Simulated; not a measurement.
# Shell filling in a parabolic well with ω = 0.771 hartree*, with a point charge of +1 at the centre, N = 27 to 32

Aim: add electrons one at a time to a parabolic well with ω = 0.771 hartree*, with a point charge of +1 at the centre, try the lowest free levels for each, keep the configuration of least energy, and see where shells close.

Method: non-relativistic spin-polarised Kohn-Sham, LDA (Slater exchange, Perdew-Wang correlation), spherically averaged shells; computed with a radial solver, version 2.

## Step 1: What is given

```
well                     : a parabolic well with ω = 0.771 hartree*, with a point charge of +1 at the centre
functional               : LDA (Slater exchange, Perdew-Wang correlation)
levels                   : named by radial order: 1s, 1p, 1d, 2s, 1f and so on
units                    : effective atomic units, hartree* and bohr*
configuration carried in : 1s2 1p6 1d10 2s2 1f(up 6, down 0) (N = 26, energy 170.329840)
```

The runs follow, count by count.

## Step 2: 27 electrons

Candidate: add 1f up. Settings of this run:

```ini
kind = parabolic
xc = PW
omega = 0.771  # hartree
z = 1  # e
electrons = 27
background = 0  # e
configuration = 1s2 1p6 1d10 2s2 1f(up 7, down 0)
```

Launch:

```bash
> python run_model.py task.json out
```

task.json names the series; the program runs every candidate in turn, and a move starts from the lowest state found so far. In the records, mag is the spin moment and err the last SCF error; their hartree and bohr are effective units.

From the run's result record (rounded, not every field):

```text
{
  "status": "converged",
  "energy_total [hartree]": 181.594269,
  "energy_kinetic [hartree]": 19.05007,
  "energy_external [hartree]": 55.1884,
  "energy_hartree [hartree]": 118.1534,
  "energy_xc [hartree]": -10.79757,
  "energy_background [hartree]": 0.0,
  "orbitals [level, occupation, hartree, mean radius in bohr]": [
    ["1s up", 1, 10.2138, 1.63624],
    ["1p up", 3, 10.6478, 2.52353],
    ["1d up", 5, 11.0056, 2.90806],
    ["2s up", 1, 10.8871, 2.44182],
    ["1f up", 7, 11.3939, 3.18059],
    ["1s down", 1, 10.2331, 1.57508],
    ["1p down", 3, 10.6975, 2.4832],
    ["1d down", 5, 11.0663, 2.89212],
    ["2s down", 1, 10.9329, 2.47066]
  ],
  "r2_mean [bohr^2]": 8.36794,
  "mag [bohr magneton]": 7,
  "err": 7.3e-10
}
```

Candidate: add 1f down. Changed: configuration = 1s2 1p6 1d10 2s2 1f(up 6, down 1).

Result:

```text
{
  "status": "converged",
  "energy_total [hartree]": 181.649487,
  "energy_kinetic [hartree]": 19.04204,
  "energy_external [hartree]": 55.20972,
  "energy_hartree [hartree]": 118.1375,
  "energy_xc [hartree]": -10.73974,
  "energy_background [hartree]": 0.0,
  "orbitals [level, occupation, hartree, mean radius in bohr]": [
    ["1s up", 1, 10.2153, 1.62746],
    ["1p up", 3, 10.6534, 2.51846],
    ["1d up", 5, 11.0125, 2.90617],
    ["2s up", 1, 10.8918, 2.44621],
    ["1f up", 6, 11.4013, 3.18048],
    ["1s down", 1, 10.229, 1.58406],
    ["1p down", 3, 10.6887, 2.49011],
    ["1d down", 5, 11.0555, 2.89513],
    ["2s down", 1, 10.9242, 2.46695],
    ["1f down", 1, 11.4471, 3.17968]
  ],
  "r2_mean [bohr^2]": 8.370397,
  "mag [bohr magneton]": 5,
  "err": 9.6e-10
}
```

Candidate: add 2p up. Changed: configuration = 1s2 1p6 1d10 2s2 1f(up 6, down 0) 2p(up 1, down 0).

Result:

```text
{
  "status": "converged",
  "energy_total [hartree]": 181.691863,
  "energy_kinetic [hartree]": 19.04959,
  "energy_external [hartree]": 55.16269,
  "energy_hartree [hartree]": 118.2349,
  "energy_xc [hartree]": -10.75537,
  "energy_background [hartree]": 0.0,
  "orbitals [level, occupation, hartree, mean radius in bohr]": [
    ["1s up", 1, 10.2362, 1.6817],
    ["1p up", 3, 10.6518, 2.54026],
    ["1d up", 5, 11.0052, 2.91597],
    ["2s up", 1, 10.901, 2.42941],
    ["1f up", 6, 11.3914, 3.18481],
    ["2p up", 1, 11.4941, 2.71818],
    ["1s down", 1, 10.272, 1.64433],
    ["1p down", 3, 10.704, 2.51745],
    ["1d down", 5, 11.0635, 2.90484],
    ["2s down", 1, 10.9497, 2.4405]
  ],
  "r2_mean [bohr^2]": 8.371986,
  "mag [bohr magneton]": 7,
  "err": 1.8e-09
}
```

Candidate: move 1f up to 1f down: the same state as a run above.

Candidate: move 1f up to 2p up: the same state as a run above.

| candidate | configuration | above the lowest (hartree*) |
| --- | --- | --- |
| add 1f up | 1s2 1p6 1d10 2s2 1f(up 7, down 0) | lowest |
| add 1f down | 1s2 1p6 1d10 2s2 1f(up 6, down 1) | 0.0552 |
| add 2p up | 1s2 1p6 1d10 2s2 1f(up 6, down 0) 2p(up 1, down 0) | 0.0976 |
| move 1f up to 1f down | 1s2 1p6 1d10 2s2 1f(up 6, down 1) | 0.0552 |
| move 1f up to 2p up | 1s2 1p6 1d10 2s2 1f(up 6, down 0) 2p(up 1, down 0) | 0.0976 |

The series goes on from 1s2 1p6 1d10 2s2 1f(up 7, down 0).

## Step 3: N = 28

Candidate: add 1f down. Settings of this run:

```ini
kind = parabolic
xc = PW
omega = 0.771  # hartree
z = 1  # e
electrons = 28
background = 0  # e
configuration = 1s2 1p6 1d10 2s2 1f(up 7, down 1)
```

From the run's result record (rounded, not every field):

```text
{
  "status": "converged",
  "energy_total [hartree]": 193.179419,
  "energy_kinetic [hartree]": 19.75671,
  "energy_external [hartree]": 59.03758,
  "energy_hartree [hartree]": 125.5591,
  "energy_xc [hartree]": -11.17397,
  "energy_background [hartree]": 0.0,
  "orbitals [level, occupation, hartree, mean radius in bohr]": [
    ["1s up", 1, 10.4854, 1.62967],
    ["1p up", 3, 10.9209, 2.53579],
    ["1d up", 5, 11.2751, 2.92735],
    ["2s up", 1, 11.1526, 2.46695],
    ["1f up", 7, 11.6582, 3.20293],
    ["1s down", 1, 10.5012, 1.57869],
    ["1p down", 3, 10.9619, 2.50213],
    ["1d down", 5, 11.3251, 2.91446],
    ["2s down", 1, 11.1904, 2.49131],
    ["1f down", 1, 11.7115, 3.20221]
  ],
  "r2_mean [bohr^2]": 8.562983,
  "mag [bohr magneton]": 6,
  "err": 4.3e-10
}
```

Candidate: add 2p up. Changed: configuration = 1s2 1p6 1d10 2s2 1f(up 7, down 0) 2p(up 1, down 0).

Result:

```text
{
  "status": "converged",
  "energy_total [hartree]": 193.212091,
  "energy_kinetic [hartree]": 19.76539,
  "energy_external [hartree]": 58.98767,
  "energy_hartree [hartree]": 125.6539,
  "energy_xc [hartree]": -11.19489,
  "energy_background [hartree]": 0.0,
  "orbitals [level, occupation, hartree, mean radius in bohr]": [
    ["1s up", 1, 10.5066, 1.68447],
    ["1p up", 3, 10.9195, 2.55778],
    ["1d up", 5, 11.268, 2.93707],
    ["2s up", 1, 11.1618, 2.4496],
    ["1f up", 7, 11.6487, 3.2071],
    ["2p up", 1, 11.749, 2.73205],
    ["1s down", 1, 10.5444, 1.63906],
    ["1p down", 3, 10.9773, 2.53017],
    ["1d down", 5, 11.3331, 2.92436],
    ["2s down", 1, 11.2155, 2.46498]
  ],
  "r2_mean [bohr^2]": 8.564124,
  "mag [bohr magneton]": 8,
  "err": 7.1e-11
}
```

Candidate: add 2p down. Changed: configuration = 1s2 1p6 1d10 2s2 1f(up 7, down 0) 2p(up 0, down 1).

Result:

```text
{
  "status": "converged",
  "energy_total [hartree]": 193.249028,
  "energy_kinetic [hartree]": 19.76574,
  "energy_external [hartree]": 59.00404,
  "energy_hartree [hartree]": 125.6387,
  "energy_xc [hartree]": -11.15948,
  "energy_background [hartree]": 0.0,
  "orbitals [level, occupation, hartree, mean radius in bohr]": [
    ["1s up", 1, 10.5222, 1.70452],
    ["1p up", 3, 10.9265, 2.56795],
    ["1d up", 5, 11.2725, 2.93873],
    ["2s up", 1, 11.171, 2.43143],
    ["1f up", 7, 11.6528, 3.20584],
    ["1s down", 1, 10.5253, 1.62073],
    ["1p down", 3, 10.9673, 2.51898],
    ["1d down", 5, 11.3259, 2.92298],
    ["2s down", 1, 11.2043, 2.48306],
    ["2p down", 1, 11.7842, 2.75054]
  ],
  "r2_mean [bohr^2]": 8.56595,
  "mag [bohr magneton]": 6,
  "err": 3.4e-10
}
```

Candidate: move 1f down to 2p up: the same state as a run above.

Candidate: move 1f down to 2p down: the same state as a run above.

Candidate: move 1f up to 1f down. Changed: configuration = 1s2 1p6 1d10 2s2 1f(up 6, down 2).

Result:

```text
{
  "status": "converged",
  "energy_total [hartree]": 193.22362,
  "energy_kinetic [hartree]": 19.75039,
  "energy_external [hartree]": 59.05458,
  "energy_hartree [hartree]": 125.5464,
  "energy_xc [hartree]": -11.12772,
  "energy_background [hartree]": 0.0,
  "orbitals [level, occupation, hartree, mean radius in bohr]": [
    ["1s up", 1, 10.4871, 1.62116],
    ["1p up", 3, 10.9265, 2.53073],
    ["1d up", 5, 11.2821, 2.92549],
    ["2s up", 1, 11.1575, 2.4712],
    ["1f up", 6, 11.6657, 3.20285],
    ["1s down", 1, 10.4976, 1.58735],
    ["1p down", 3, 10.9538, 2.50857],
    ["1d down", 5, 11.3152, 2.91711],
    ["2s down", 1, 11.1825, 2.48753],
    ["1f down", 2, 11.7009, 3.2025]
  ],
  "r2_mean [bohr^2]": 8.56488,
  "mag [bohr magneton]": 4,
  "err": 9.1e-10
}
```

Candidate: move 1f up to 2p up. Changed: configuration = 1s2 1p6 1d10 2s2 1f(up 6, down 1) 2p(up 1, down 0).

Result:

```text
{
  "status": "converged",
  "energy_total [hartree]": 193.271098,
  "energy_kinetic [hartree]": 19.75784,
  "energy_external [hartree]": 59.01068,
  "energy_hartree [hartree]": 125.6362,
  "energy_xc [hartree]": -11.13363,
  "energy_background [hartree]": 0.0,
  "orbitals [level, occupation, hartree, mean radius in bohr]": [
    ["1s up", 1, 10.5081, 1.67539],
    ["1p up", 3, 10.9249, 2.55284],
    ["1d up", 5, 11.2747, 2.93532],
    ["2s up", 1, 11.1662, 2.45447],
    ["1f up", 6, 11.6558, 3.20711],
    ["2p up", 1, 11.7526, 2.73398],
    ["1s down", 1, 10.5401, 1.64887],
    ["1p down", 3, 10.9684, 2.53673],
    ["1d down", 5, 11.3224, 2.92711],
    ["2s down", 1, 11.2071, 2.46039],
    ["1f down", 1, 11.7056, 3.20557]
  ],
  "r2_mean [bohr^2]": 8.566694,
  "mag [bohr magneton]": 6,
  "err": 8.2e-11
}
```

| candidate | configuration | above the lowest (hartree*) |
| --- | --- | --- |
| add 1f down | 1s2 1p6 1d10 2s2 1f(up 7, down 1) | lowest |
| add 2p up | 1s2 1p6 1d10 2s2 1f(up 7, down 0) 2p(up 1, down 0) | 0.0327 |
| add 2p down | 1s2 1p6 1d10 2s2 1f(up 7, down 0) 2p(up 0, down 1) | 0.0696 |
| move 1f down to 2p up | 1s2 1p6 1d10 2s2 1f(up 7, down 0) 2p(up 1, down 0) | 0.0327 |
| move 1f down to 2p down | 1s2 1p6 1d10 2s2 1f(up 7, down 0) 2p(up 0, down 1) | 0.0696 |
| move 1f up to 1f down | 1s2 1p6 1d10 2s2 1f(up 6, down 2) | 0.0442 |
| move 1f up to 2p up | 1s2 1p6 1d10 2s2 1f(up 6, down 1) 2p(up 1, down 0) | 0.0917 |

Lowest: 1s2 1p6 1d10 2s2 1f(up 7, down 1).

From the same record, its empty bound levels (hartree) and its density (bohr, e/bohr³):

```text
empty: [["2p up", 11.745], ["1g up", 12.076], ["2d up", 12.241], ["2p down", 11.777], ["1g down", 12.129], ["2d down", 12.275]]
r: [0.1171, 0.4112, 0.7053, 0.9994, 1.294, 1.588, 1.882, 2.176, 2.47, 2.764, 3.058, 3.352, 3.647, 3.941, 4.235, 4.529, 4.823, 5.117, 5.411, 5.705]
n: [0.7885, 0.4422, 0.2583, 0.1669, 0.1299, 0.1242, 0.133, 0.1434, 0.146, 0.1359, 0.1134, 0.08345, 0.05332, 0.02933, 0.01377, 0.00549, 0.001856, 0.0005319, 0.0001292, 2.674e-05]
```

## Step 4: N = 29

Candidate: add 1f down. Settings of this run:

```ini
kind = parabolic
xc = PW
omega = 0.771  # hartree
z = 1  # e
electrons = 29
background = 0  # e
configuration = 1s2 1p6 1d10 2s2 1f(up 7, down 2)
```

From the run's result record (rounded, not every field):

```text
{
  "status": "converged",
  "energy_total [hartree]": 205.016774,
  "energy_kinetic [hartree]": 20.44742,
  "energy_external [hartree]": 62.96713,
  "energy_hartree [hartree]": 133.1613,
  "energy_xc [hartree]": -11.55907,
  "energy_background [hartree]": 0.0,
  "orbitals [level, occupation, hartree, mean radius in bohr]": [
    ["1s up", 1, 10.7544, 1.62301],
    ["1p up", 3, 11.1914, 2.54772],
    ["1d up", 5, 11.5421, 2.94641],
    ["2s up", 1, 11.4159, 2.4919],
    ["1f up", 7, 11.9203, 3.22504],
    ["1s down", 1, 10.7669, 1.58163],
    ["1p down", 3, 11.2244, 2.52029],
    ["1d down", 5, 11.5823, 2.93621],
    ["2s down", 1, 11.4464, 2.51186],
    ["1f down", 2, 11.963, 3.22477]
  ],
  "r2_mean [bohr^2]": 8.753655,
  "mag [bohr magneton]": 5,
  "err": 1.9e-10
}
```

Candidate: add 2p up. Changed: configuration = 1s2 1p6 1d10 2s2 1f(up 7, down 1) 2p(up 1, down 0).

Result:

```text
{
  "status": "converged",
  "energy_total [hartree]": 205.054567,
  "energy_kinetic [hartree]": 20.45597,
  "energy_external [hartree]": 62.92034,
  "energy_hartree [hartree]": 133.2486,
  "energy_xc [hartree]": -11.57035,
  "energy_background [hartree]": 0.0,
  "orbitals [level, occupation, hartree, mean radius in bohr]": [
    ["1s up", 1, 10.7756, 1.67775],
    ["1p up", 3, 11.19, 2.57002],
    ["1d up", 5, 11.535, 2.95615],
    ["2s up", 1, 11.4246, 2.47467],
    ["1f up", 7, 11.9108, 3.22915],
    ["2p up", 1, 12.0052, 2.74769],
    ["1s down", 1, 10.8098, 1.6432],
    ["1p down", 3, 11.2391, 2.54914],
    ["1d down", 5, 11.5896, 2.94638],
    ["2s down", 1, 11.4706, 2.48488],
    ["1f down", 1, 11.9678, 3.22785]
  ],
  "r2_mean [bohr^2]": 8.755028,
  "mag [bohr magneton]": 7,
  "err": 1.3e-09
}
```

Candidate: add 2p down. Changed: configuration = 1s2 1p6 1d10 2s2 1f(up 7, down 1) 2p(up 0, down 1).

Result:

```text
{
  "status": "converged",
  "energy_total [hartree]": 205.084948,
  "energy_kinetic [hartree]": 20.45634,
  "energy_external [hartree]": 62.93373,
  "energy_hartree [hartree]": 133.2362,
  "energy_xc [hartree]": -11.54134,
  "energy_background [hartree]": 0.0,
  "orbitals [level, occupation, hartree, mean radius in bohr]": [
    ["1s up", 1, 10.7916, 1.69796],
    ["1p up", 3, 11.1971, 2.58067],
    ["1d up", 5, 11.5396, 2.95798],
    ["2s up", 1, 11.4338, 2.45645],
    ["1f up", 7, 11.9149, 3.22795],
    ["1s down", 1, 10.791, 1.62451],
    ["1p down", 3, 11.2295, 2.5375],
    ["1d down", 5, 11.5829, 2.94465],
    ["2s down", 1, 11.4599, 2.50281],
    ["1f down", 1, 11.9615, 3.22967],
    ["2p down", 1, 12.0343, 2.76331]
  ],
  "r2_mean [bohr^2]": 8.756478,
  "mag [bohr magneton]": 5,
  "err": 5.1e-10
}
```

Candidate: move 1f down to 2p up: the same state as a run above.

Candidate: move 1f down to 2p down: the same state as a run above.

Candidate: move 1f up to 1f down. Changed: configuration = 1s2 1p6 1d10 2s2 1f(up 6, down 3).

Result:

```text
{
  "status": "converged",
  "energy_total [hartree]": 205.050837,
  "energy_kinetic [hartree]": 20.44263,
  "energy_external [hartree]": 62.98019,
  "energy_hartree [hartree]": 133.1515,
  "energy_xc [hartree]": -11.52344,
  "energy_background [hartree]": 0.0,
  "orbitals [level, occupation, hartree, mean radius in bohr]": [
    ["1s up", 1, 10.7562, 1.61474],
    ["1p up", 3, 11.1971, 2.54267],
    ["1d up", 5, 11.5492, 2.94458],
    ["2s up", 1, 11.4209, 2.49602],
    ["1f up", 6, 11.9278, 3.22501],
    ["1s down", 1, 10.7637, 1.59],
    ["1p down", 3, 11.2169, 2.52636],
    ["1d down", 5, 11.5732, 2.93858],
    ["2s down", 1, 11.4392, 2.50805],
    ["1f down", 3, 11.9533, 3.22492]
  ],
  "r2_mean [bohr^2]": 8.755067,
  "mag [bohr magneton]": 3,
  "err": 1.2e-10
}
```

Candidate: move 1f up to 2p up. Changed: configuration = 1s2 1p6 1d10 2s2 1f(up 6, down 2) 2p(up 1, down 0).

Result:

```text
{
  "status": "converged",
  "energy_total [hartree]": 205.10269,
  "energy_kinetic [hartree]": 20.45003,
  "energy_external [hartree]": 62.93908,
  "energy_hartree [hartree]": 133.2341,
  "energy_xc [hartree]": -11.52051,
  "energy_background [hartree]": 0.0,
  "orbitals [level, occupation, hartree, mean radius in bohr]": [
    ["1s up", 1, 10.7773, 1.66891],
    ["1p up", 3, 11.1954, 2.56508],
    ["1d up", 5, 11.5418, 2.95442],
    ["2s up", 1, 11.4292, 2.47941],
    ["1f up", 6, 11.918, 3.22919],
    ["2p up", 1, 12.0089, 2.74971],
    ["1s down", 1, 10.8059, 1.65266],
    ["1p down", 3, 11.2308, 2.55526],
    ["1d down", 5, 11.5797, 2.9488],
    ["2s down", 1, 11.4629, 2.48027],
    ["1f down", 2, 11.9573, 3.22804]
  ],
  "r2_mean [bohr^2]": 8.757057,
  "mag [bohr magneton]": 5,
  "err": 1.2e-09
}
```

| candidate | configuration | above the lowest (hartree*) |
| --- | --- | --- |
| add 1f down | 1s2 1p6 1d10 2s2 1f(up 7, down 2) | lowest |
| add 2p up | 1s2 1p6 1d10 2s2 1f(up 7, down 1) 2p(up 1, down 0) | 0.0378 |
| add 2p down | 1s2 1p6 1d10 2s2 1f(up 7, down 1) 2p(up 0, down 1) | 0.0682 |
| move 1f down to 2p up | 1s2 1p6 1d10 2s2 1f(up 7, down 1) 2p(up 1, down 0) | 0.0378 |
| move 1f down to 2p down | 1s2 1p6 1d10 2s2 1f(up 7, down 1) 2p(up 0, down 1) | 0.0682 |
| move 1f up to 1f down | 1s2 1p6 1d10 2s2 1f(up 6, down 3) | 0.0341 |
| move 1f up to 2p up | 1s2 1p6 1d10 2s2 1f(up 6, down 2) 2p(up 1, down 0) | 0.0859 |

The series goes on from 1s2 1p6 1d10 2s2 1f(up 7, down 2).

## Step 5: N = 30

Candidate: add 1f down. Settings of this run:

```ini
kind = parabolic
xc = PW
omega = 0.771  # hartree
z = 1  # e
electrons = 30
background = 0  # e
configuration = 1s2 1p6 1d10 2s2 1f(up 7, down 3)
```

From the run's result record (rounded, not every field):

```text
{
  "status": "converged",
  "energy_total [hartree]": 217.104982,
  "energy_kinetic [hartree]": 21.12281,
  "energy_external [hartree]": 66.97686,
  "energy_hartree [hartree]": 140.9572,
  "energy_xc [hartree]": -11.95191,
  "energy_background [hartree]": 0.0,
  "orbitals [level, occupation, hartree, mean radius in bohr]": [
    ["1s up", 1, 11.0208, 1.61624],
    ["1p up", 3, 11.4594, 2.55932],
    ["1d up", 5, 11.8068, 2.96523],
    ["2s up", 1, 11.677, 2.51667],
    ["1f up", 7, 12.1802, 3.24695],
    ["1s down", 1, 11.0304, 1.58398],
    ["1p down", 3, 11.485, 2.53778],
    ["1d down", 5, 11.8379, 2.95743],
    ["2s down", 1, 11.7008, 2.53232],
    ["1f down", 3, 12.2132, 3.24695]
  ],
  "r2_mean [bohr^2]": 8.940373,
  "mag [bohr magneton]": 4,
  "err": 7.3e-10
}
```

Candidate: add 2p up. Changed: configuration = 1s2 1p6 1d10 2s2 1f(up 7, down 2) 2p(up 1, down 0).

Result:

```text
{
  "status": "converged",
  "energy_total [hartree]": 217.147184,
  "energy_kinetic [hartree]": 21.13127,
  "energy_external [hartree]": 66.93284,
  "energy_hartree [hartree]": 141.0375,
  "energy_xc [hartree]": -11.95441,
  "energy_background [hartree]": 0.0,
  "orbitals [level, occupation, hartree, mean radius in bohr]": [
    ["1s up", 1, 11.0422, 1.67088],
    ["1p up", 3, 11.458, 2.58193],
    ["1d up", 5, 11.7997, 2.97499],
    ["2s up", 1, 11.6853, 2.4996],
    ["1f up", 7, 12.1707, 3.25098],
    ["2p up", 1, 12.2594, 2.76327],
    ["1s down", 1, 11.0729, 1.64661],
    ["1p down", 3, 11.499, 2.56737],
    ["1d down", 5, 11.8445, 2.96783],
    ["2s down", 1, 11.7241, 2.50477],
    ["1f down", 2, 12.2173, 3.25007]
  ],
  "r2_mean [bohr^2]": 8.94193,
  "mag [bohr magneton]": 6,
  "err": 7.8e-10
}
```

Candidate: add 2p down. Changed: configuration = 1s2 1p6 1d10 2s2 1f(up 7, down 2) 2p(up 0, down 1).

Result:

```text
{
  "status": "converged",
  "energy_total [hartree]": 217.171555,
  "energy_kinetic [hartree]": 21.13163,
  "energy_external [hartree]": 66.94353,
  "energy_hartree [hartree]": 141.0276,
  "energy_xc [hartree]": -11.93121,
  "energy_background [hartree]": 0.0,
  "orbitals [level, occupation, hartree, mean radius in bohr]": [
    ["1s up", 1, 11.0584, 1.69119],
    ["1p up", 3, 11.4652, 2.59306],
    ["1d up", 5, 11.8043, 2.977],
    ["2s up", 1, 11.6944, 2.4814],
    ["1f up", 7, 12.1749, 3.24985],
    ["1s down", 1, 11.0544, 1.6276],
    ["1p down", 3, 11.4899, 2.55534],
    ["1d down", 5, 11.8383, 2.96582],
    ["2s down", 1, 11.7139, 2.52258],
    ["1f down", 2, 12.2115, 3.25162],
    ["2p down", 1, 12.2827, 2.77614]
  ],
  "r2_mean [bohr^2]": 8.943055,
  "mag [bohr magneton]": 4,
  "err": 2.1e-10
}
```

Candidate: move 1f down to 2p up: the same state as a run above.

Candidate: move 1f down to 2p down: the same state as a run above.

Candidate: move 1f up to 1f down. Changed: configuration = 1s2 1p6 1d10 2s2 1f(up 6, down 4).

Result:

```text
{
  "status": "converged",
  "energy_total [hartree]": 217.129653,
  "energy_kinetic [hartree]": 21.11939,
  "energy_external [hartree]": 66.9863,
  "energy_hartree [hartree]": 140.9501,
  "energy_xc [hartree]": -11.92612,
  "energy_background [hartree]": 0.0,
  "orbitals [level, occupation, hartree, mean radius in bohr]": [
    ["1s up", 1, 11.0227, 1.60819],
    ["1p up", 3, 11.4652, 2.55425],
    ["1d up", 5, 11.8139, 2.96344],
    ["2s up", 1, 11.6822, 2.52067],
    ["1f up", 6, 12.1877, 3.24696],
    ["1s down", 1, 11.0275, 1.5921],
    ["1p down", 3, 11.4779, 2.54355],
    ["1d down", 5, 11.8294, 2.95959],
    ["2s down", 1, 11.694, 2.52852],
    ["1f down", 4, 12.2041, 3.24699]
  ],
  "r2_mean [bohr^2]": 8.941363,
  "mag [bohr magneton]": 2,
  "err": 3.4e-10
}
```

Candidate: move 1f up to 2p up. Changed: configuration = 1s2 1p6 1d10 2s2 1f(up 6, down 3) 2p(up 1, down 0).

Result:

```text
{
  "status": "converged",
  "energy_total [hartree]": 217.185272,
  "energy_kinetic [hartree]": 21.12679,
  "energy_external [hartree]": 66.94767,
  "energy_hartree [hartree]": 141.0259,
  "energy_xc [hartree]": -11.91507,
  "energy_background [hartree]": 0.0,
  "orbitals [level, occupation, hartree, mean radius in bohr]": [
    ["1s up", 1, 11.044, 1.66226],
    ["1p up", 3, 11.4635, 2.57699],
    ["1d up", 5, 11.8065, 2.9733],
    ["2s up", 1, 11.6901, 2.50422],
    ["1f up", 6, 12.1779, 3.25106],
    ["2p up", 1, 12.2632, 2.7654],
    ["1s down", 1, 11.0693, 1.65575],
    ["1p down", 3, 11.4913, 2.57312],
    ["1d down", 5, 11.8354, 2.97],
    ["2s down", 1, 11.7171, 2.50018],
    ["1f down", 3, 12.2076, 3.25012]
  ],
  "r2_mean [bohr^2]": 8.943489,
  "mag [bohr magneton]": 4,
  "err": 2.8e-10
}
```

| candidate | configuration | above the lowest (hartree*) |
| --- | --- | --- |
| add 1f down | 1s2 1p6 1d10 2s2 1f(up 7, down 3) | lowest |
| add 2p up | 1s2 1p6 1d10 2s2 1f(up 7, down 2) 2p(up 1, down 0) | 0.0422 |
| add 2p down | 1s2 1p6 1d10 2s2 1f(up 7, down 2) 2p(up 0, down 1) | 0.0666 |
| move 1f down to 2p up | 1s2 1p6 1d10 2s2 1f(up 7, down 2) 2p(up 1, down 0) | 0.0422 |
| move 1f down to 2p down | 1s2 1p6 1d10 2s2 1f(up 7, down 2) 2p(up 0, down 1) | 0.0666 |
| move 1f up to 1f down | 1s2 1p6 1d10 2s2 1f(up 6, down 4) | 0.0247 |
| move 1f up to 2p up | 1s2 1p6 1d10 2s2 1f(up 6, down 3) 2p(up 1, down 0) | 0.0803 |

Lowest: 1s2 1p6 1d10 2s2 1f(up 7, down 3).

(Part 1 of 2 ends here.)
